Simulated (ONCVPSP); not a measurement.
# How the qcut of the p channel shapes an ONCV potential for Pm, part 2 of 2

One potential is built and tested. Then the qcut of the p channel is changed, to learn what it costs or gains.

ONCVPSP 4.0.1; first potential PBE, scalar-relativistic. Step numbers count through all parts.

**6. Now with qcut of the p channel (1/bohr) = 6.6**

Pm.dat

```
# ATOM AND REFERENCE CONFIGURATION
# atsym  z   nc   nv     iexc    psfile
  Pm 61.00    9    3        4      upf
#
#   n    l    f
    1    0    2.00
    2    0    2.00
    2    1    6.00
    3    0    2.00
    3    1    6.00
    3    2   10.00
    4    0    2.00
    4    1    6.00
    4    2   10.00
    4    3    5.00
    5    0    2.00
    5    1    6.00
#
# PSEUDOPOTENTIAL AND OPTIMIZATION
# lmax
    3
#
#   l,   rc,      ep,       ncon, nbas, qcut
    0    1.70    0.00    4    9    3.20
    1    2.45    0.00    4    7    6.60
    2    2.60    0.05    4    7    3.20
    3    1.00    0.00    4    9   18.40
#
# LOCAL POTENTIAL
# lloc, lpopt,  rc(5),   dvloc0
    4    3    0.65    0.00
#
# VANDERBILT-KLEINMAN-BYLANDER PROJECTORs
# l, nproj, debl
    0    2    0.90
    1    1    0.60
    2    2    2.50
    3    2    1.20
#
# MODEL CORE CHARGE
# icmod, fcfact, rcfact
    3    5.25    1.60
#
# LOG DERIVATIVE ANALYSIS
# epsh1, epsh2, depsh
   -4.00    5.00    0.02
#
# OUTPUT GRID
# rlmax, drl
    6.00    0.01
#
# TEST CONFIGURATIONS
# ncnf
    4
# nvcnf
#   n    l    f
    4
    4    3    5.00
    5    0    2.00
    5    1    6.00
    6    0    2.00
#
    4
    4    3    5.00
    5    0    2.00
    5    1    6.00
    6    0    1.00
#
    3
    4    3    4.00
    5    0    2.00
    5    1    6.00
#
    4
    4    3    5.00
    5    0    2.00
    5    1    5.00
    6    0    2.00
#
```

Started as:

```sh
oncvpsp.x < Pm.dat > Pm.out
```

The output, Pm.out (without the consistency checks and plot data):

```text
ONCVPSP  (Optimized Norm-Conservinng Vanderbilt PSeudopotential)
scalar-relativistic version 4.0.1

[... all-electron levels as in step 2 ...]

Begin loop to  construct optimized pseudo wave functions
and semi-local pseudopoentials for all angular momenta

WARNING wellstate: negative energy specified for n= 6 l=  0
WARNING scattering state with energy  0.25000000
WARNING will be used for the first projector

   Wellstate for l =  0  n =  7
     eigenvalue =   0.2500
     asymptotic potential =   0.7500
     half-point radius =  4.8521

Calculating optimized projector #   1

 for l=   0

    Fraction of norm inside rc  0.739523
    Optimizing pswf for qcut=   3.19 a_B^-1,  ecut=   5.10 Ha
    Residual kinetic energy error=  4.07D-02 Ha

    Energy error per electron        Cutoff
         Ha          eV             Ha
         0.01000     0.27211       25.09
         0.00100     0.02721       77.55
         0.00010     0.00272       89.67
         0.00001     0.00027      135.66

Calculating optimized projector #   2

 for l=   0

    Fraction of norm inside rc  0.046028
    Optimizing pswf for qcut=   3.19 a_B^-1,  ecut=   5.10 Ha
    Residual kinetic energy error=  1.80D-02 Ha

    Energy error per electron        Cutoff
         Ha          eV             Ha
         0.01000     0.27211        6.50
         0.00100     0.02721       18.84
         0.00010     0.00272       53.31
         0.00001     0.00027       83.97

Calculating optimized projector #   1

 for l=   1

    Fraction of norm inside rc  0.899830
    Optimizing pswf for qcut=   6.60 a_B^-1,  ecut=  21.79 Ha
    Residual kinetic energy error=  4.19D-08 Ha

    Energy error per electron        Cutoff
         Ha          eV             Ha
         0.01000     0.27211        4.35
         0.00100     0.02721        9.76
         0.00010     0.00272       13.44
         0.00001     0.00027       16.12

WARNING wellstate: moderately localized bound state found for n= 5 l=  2
WARNING scattering state with energy  0.05000000
WARNING will be used for the first projector

   Wellstate for l =  2  n =  6
     eigenvalue =   0.0500
     asymptotic potential =   0.5500
     half-point radius =  5.2118

   Wellstate for l =  2  n =  8
     eigenvalue =   2.5500
     asymptotic potential =   3.0500
     half-point radius =  4.5085

Calculating optimized projector #   1

 for l=   2

    Fraction of norm inside rc  0.195591
    Optimizing pswf for qcut=   3.20 a_B^-1,  ecut=   5.11 Ha
    Residual kinetic energy error=  7.96D-03 Ha

    Energy error per electron        Cutoff
         Ha          eV             Ha
         0.01000     0.27211        4.92
         0.00100     0.02721       11.37
         0.00010     0.00272       24.31
         0.00001     0.00027       28.15

Calculating optimized projector #   2

 for l=   2

    Fraction of norm inside rc  0.147276
    Optimizing pswf for qcut=   3.20 a_B^-1,  ecut=   5.11 Ha
    Residual kinetic energy error=  1.70D-01 Ha

    Energy error per electron        Cutoff
         Ha          eV             Ha
         0.01000     0.27211        6.95
         0.00100     0.02721       12.65
         0.00010     0.00272       23.50
         0.00001     0.00027       29.12

   Wellstate for l =  3  n =  5
     eigenvalue =   0.6418
     asymptotic potential =   1.1418
     half-point radius =  2.8981

Calculating optimized projector #   1

 for l=   3

    Fraction of norm inside rc  0.590081
    Optimizing pswf for qcut=  18.41 a_B^-1,  ecut= 169.46 Ha
    Residual kinetic energy error=  1.03D-06 Ha

    Energy error per electron        Cutoff
         Ha          eV             Ha
         0.01000     0.27211      112.06
         0.00100     0.02721      130.45
         0.00010     0.00272      145.04
         0.00001     0.00027      156.34

Calculating optimized projector #   2

 for l=   3

    Fraction of norm inside rc  0.077961
    Optimizing pswf for qcut=  18.41 a_B^-1,  ecut= 169.46 Ha
    Residual kinetic energy error=  2.04D-07 Ha

    Energy error per electron        Cutoff
         Ha          eV             Ha
         0.01000     0.27211       98.66
         0.00100     0.02721      120.98
         0.00010     0.00272      138.45
         0.00001     0.00027      152.10

Construct Vanderbilt / Kleinmman-Bylander projectors

B matrix Hermiticity error, ll=   0
   1   2   -2.0645E-04

  Orthonormal projector coefficients  2.6624E+01  4.7989E+00

B matrix Hermiticity error, ll=   2
   1   2   -9.6065E-05

  Orthonormal projector coefficients -3.9907E+02  4.1874E+00

B matrix Hermiticity error, ll=   3
   1   2    2.2791E-04

  Orthonormal projector coefficients -1.4838E+01 -4.2536E+00

Model core correction analysis
  based on d2Exc/dn_idn_j

d2excae - all-electron derivatives

   -1.794407D-02   -1.329470D-02   -1.050184D-02
   -1.329441D-02   -2.574342D-02   -2.267227D-02
   -1.050155D-02   -2.267219D-02   -2.322793D-02

d2excps - pseudofunction derivatives with no core correction

   -4.920468D-02   -2.311027D-02   -1.519457D-02
   -2.311128D-02   -2.600691D-02   -2.324978D-02
   -1.519473D-02   -2.324980D-02   -2.372408D-02

rms 2nd derivative error    1.161882E-02

rmatch, rhocmatch    1.0315    6.8886

Teter function model core charge with specified parameters

d2excps - pseudofunction derivatives with core correction

   -2.790364D-02   -1.395735D-02   -1.009596D-02
   -1.395736D-02   -1.798206D-02   -1.702984D-02
   -1.009586D-02   -1.702975D-02   -1.854130D-02

rms 2nd derivative error    5.231086E-03

Pseudoatom total energy  -68.641607

Diagnostic tests using Vanderbilt-Kleinman-Bylander pseudopotentials
  1 or more projectors used as specified by nproj input data

   l    rcore       rmatch      e in        delta e   norm test  slope test

   0   1.7049306   1.7566960  -2.0230192  -0.0000081   1.0001127   1.0001255
   0   1.7049306   1.7566960   0.2500000   0.0000087   1.0003780   1.0003780

   1   2.4557465   2.5303082  -1.3146606  -0.0000007   0.9999977   1.0000008

   2   2.6071339   2.6862921   0.0500000  -0.0000005   1.0000835   1.0000835
   2   2.6071339   2.6862921   2.5500000   0.0000299   1.0001549   1.0001549

   3   1.0011206   1.0315168  -0.5582482   0.0000689   1.0002522   1.0001329
   3   1.0011206   1.0315168   0.6417518  -0.0000225   1.0005254   1.0005254

 Testing for bound ghosts
   n   l    E NL Schr. Eq   E Basis Diag.   E Cutoff

       0                      -15.834751    120.04  WARNING - GHOST(-)
   1   0       -2.023027       -2.022965    120.04

       1                      -10.791699     25.87  WARNING - GHOST(-)
   2   1       -1.314661       -1.314477     25.87

       2                     -400.073673     40.97  WARNING - GHOST(-)
   3   2       -0.499889       -0.499416     40.97

   4   3       -0.558179       -0.536156    491.95

 Testing for highly-localized positive-energy ghosts
       l    <radius>/rc     E Basis Diag.   E Cutoff

       0        0.894700        5.153652    120.04  WARNING - GHOST(+)

Test configuration 0

   n   l     f        eae           eps        diff
   1   0  2.0000-1655.10355093
   2   0  2.0000 -269.49922822
   2   1  6.0000 -240.70831965
   3   0  2.0000  -59.14099417
   3   1  6.0000  -50.10211002
   3   2 10.0000  -37.71962602
   4   0  2.0000  -12.14207123
   4   1  6.0000   -9.17693705
   4   2 10.0000   -4.99040636
   4   3  5.0000   -0.55824822   -0.55817930    6.89D-05
   5   0  2.0000   -2.02301919   -2.02302729   -8.10D-06
   5   1  6.0000   -1.31466065   -1.31466138   -7.33D-07

    Total energies and differences
      AE_ref= -1.00199479D+04  AE_tst= -1.00199479D+04  dif=  0.00D+00
      PS_ref= -6.86416073D+01  PS_tst= -6.86416073D+01  dif=  2.84D-14
      PSP excitation error= -2.84D-14

Test configuration 1

   n   l     f        eae           eps        diff
   1   0  2.0000-1654.62048062
   2   0  2.0000 -269.01893311
   2   1  6.0000 -240.22769498
   3   0  2.0000  -58.66406066
   3   1  6.0000  -49.62510933
   3   2 10.0000  -37.24231527
   4   0  2.0000  -11.66406730
   4   1  6.0000   -8.69849714
   4   2 10.0000   -4.51128569
   4   3  5.0000   -0.07911754   -0.07848419    6.33D-04
   5   0  2.0000   -1.53879494   -1.53926380   -4.69D-04
   5   1  6.0000   -0.83317548   -0.83344582   -2.70D-04
   6   0  2.0000   -0.13017728   -0.13015439    2.29D-05

    Total energies and differences
      AE_ref= -1.00199479D+04  AE_tst= -1.00205662D+04  dif= -6.18D-01
      PS_ref= -6.86416073D+01  PS_tst= -6.92596465D+01  dif= -6.18D-01
      PSP excitation error= -2.96D-04

Test configuration 2

   n   l     f        eae           eps        diff
   1   0  2.0000-1654.84206481
   2   0  2.0000 -269.23945491
   2   1  6.0000 -240.44835770
   3   0  2.0000  -58.88320793
   3   1  6.0000  -49.84428540
   3   2 10.0000  -37.46161838
   4   0  2.0000  -11.88371309
   4   1  6.0000   -8.91833773
   4   2 10.0000   -4.73143928
   4   3  5.0000   -0.29959367   -0.29907538    5.18D-04
   5   0  2.0000   -1.76174429   -1.76197822   -2.34D-04
   5   1  6.0000   -1.05558697   -1.05572910   -1.42D-04
   6   0  1.0000   -0.30540533   -0.30535700    4.83D-05

    Total energies and differences
      AE_ref= -1.00199479D+04  AE_tst= -1.00203499D+04  dif= -4.02D-01
      PS_ref= -6.86416073D+01  PS_tst= -6.90437405D+01  dif= -4.02D-01
      PSP excitation error=  7.08D-05

Test configuration 3

   n   l     f        eae           eps        diff
   1   0  2.0000-1655.74168142
   2   0  2.0000 -270.15970965
   2   1  6.0000 -241.36550581
   3   0  2.0000  -59.83169202
   3   1  6.0000  -50.79213148
   3   2 10.0000  -38.40700721
   4   0  2.0000  -12.81374411
   4   1  6.0000   -9.84238794
   4   2 10.0000   -5.64477781
   4   3  4.0000   -1.16325743   -1.16452641   -1.27D-03
   5   0  2.0000   -2.54574583   -2.55052709   -4.78D-03
   5   1  6.0000   -1.80219593   -1.80135828    8.38D-04

    Total energies and differences
      AE_ref= -1.00199479D+04  AE_tst= -1.00190954D+04  dif=  8.52D-01
      PS_ref= -6.86416073D+01  PS_tst= -6.77900708D+01  dif=  8.52D-01
      PSP excitation error=  9.14D-04

Test configuration 4

   n   l     f        eae           eps        diff
   1   0  2.0000-1655.03444175
   2   0  2.0000 -269.42221915
   2   1  6.0000 -240.63250051
   3   0  2.0000  -59.05559114
   3   1  6.0000  -50.01690797
   3   2 10.0000  -37.63501187
   4   0  2.0000  -12.05775241
   4   1  6.0000   -9.09346319
   4   2 10.0000   -4.90792082
   4   3  5.0000   -0.46812048   -0.46636048    1.76D-03
   5   0  2.0000   -1.92318504   -1.92549547   -2.31D-03
   5   1  5.0000   -1.20086903   -1.20500594   -4.14D-03
   6   0  2.0000   -0.35908415   -0.35889501    1.89D-04

    Total energies and differences
      AE_ref= -1.00199479D+04  AE_tst= -1.00195547D+04  dif=  3.93D-01
      PS_ref= -6.86416073D+01  PS_tst= -6.82456093D+01  dif=  3.96D-01
      PSP excitation error= -2.83D-03
```

Run time: 7.2 s. Hardware: 1 thread, shared host.

The projector energies used in the s channel were -2.023, 0.250 Ha; the program set a typed value aside.

1 test is set aside: for configurations with 4f electrons this program's all-electron energy can differ from that of ld1.x by tens of meV, so the printed difference can't be read as the potential's error alone.

Energies count from the reference configuration 4f5 5s2 5p6; the error is all-electron less pseudo.

| valence configuration | charge | ΔE all-electron (eV) | error AE − PS (meV) |
| --- | --- | --- | --- |
| 4f5 5s2 5p6 6s1 | +1 | -10.941 | +1.9 |
| 4f4 5s2 5p6 | +3 | 23.196 | +25 |
| 4f5 5s2 5p5 6s2 | +1 | 10.699 | -77 |

Against the first potential, the loose cutoff stays at 130 Ha, the largest test error goes from -80 to -77 meV, a bound ghost remains (s, p, d) and the phase difference near zero goes from 0.45 to 0.31 rad.

**7. Comparison**

The summary covers parts 1 to 2.

Cutoffs, loose and tight: the cutoffs (Ha) at which the residual kinetic energy of the hardest occupied pseudo-wave falls to 1 and 0.1 mHa per electron; empty and scattering waves don't count. The number of plane waves in a given cell goes as the cutoff to the power 3/2; it is given for the loose cutoff, relative to the first potential. Test errors are all-electron less pseudo. The phase difference is the largest within 0.5 Ha of zero, over the channels with partial waves.

| qcut of the p channel (1/bohr) | outcome | cutoff, loose | cutoff, tight | plane waves, relative | bound ghosts | largest test error (meV) | phase difference near zero (rad) | swept channel's first wave, loose cutoff |
| --- | --- | --- | --- | --- | --- | --- | --- | --- |
| 3.9 (first) | generated | 130 Ha | 145 Ha | 1.00 | s, p, d | -80 | 0.446 | 5.8 Ha |
| 6.6 | generated | 130 Ha | 145 Ha | 1.00 | s, p, d | -77 | 0.314 | 9.8 Ha |

What this shows: The loose cutoff is 130 Ha at 3.9 and 130 Ha at 6.6. The cutoff of the swept channel's first wave is 5.8 Ha at 3.9 and 9.8 Ha at 6.6. The largest test error is 80 meV at 3.9 and 77 meV at 6.6. Every potential shown has a bound ghost; this setting does not remove it.

The first potential by itself. A bound ghost (s, p, d) makes it unfit for use: electrons can fall into a state that the atom doesn't have. By total energies transferability is fair: the largest error is 80 meV on 10.7 eV, for 4f5 5s2 5p5 6s2. The potential is very hard: the looser tolerance needs 130 Ha. At the looser tolerance the 4f wave is the slowest; 5s needs 78 Ha.
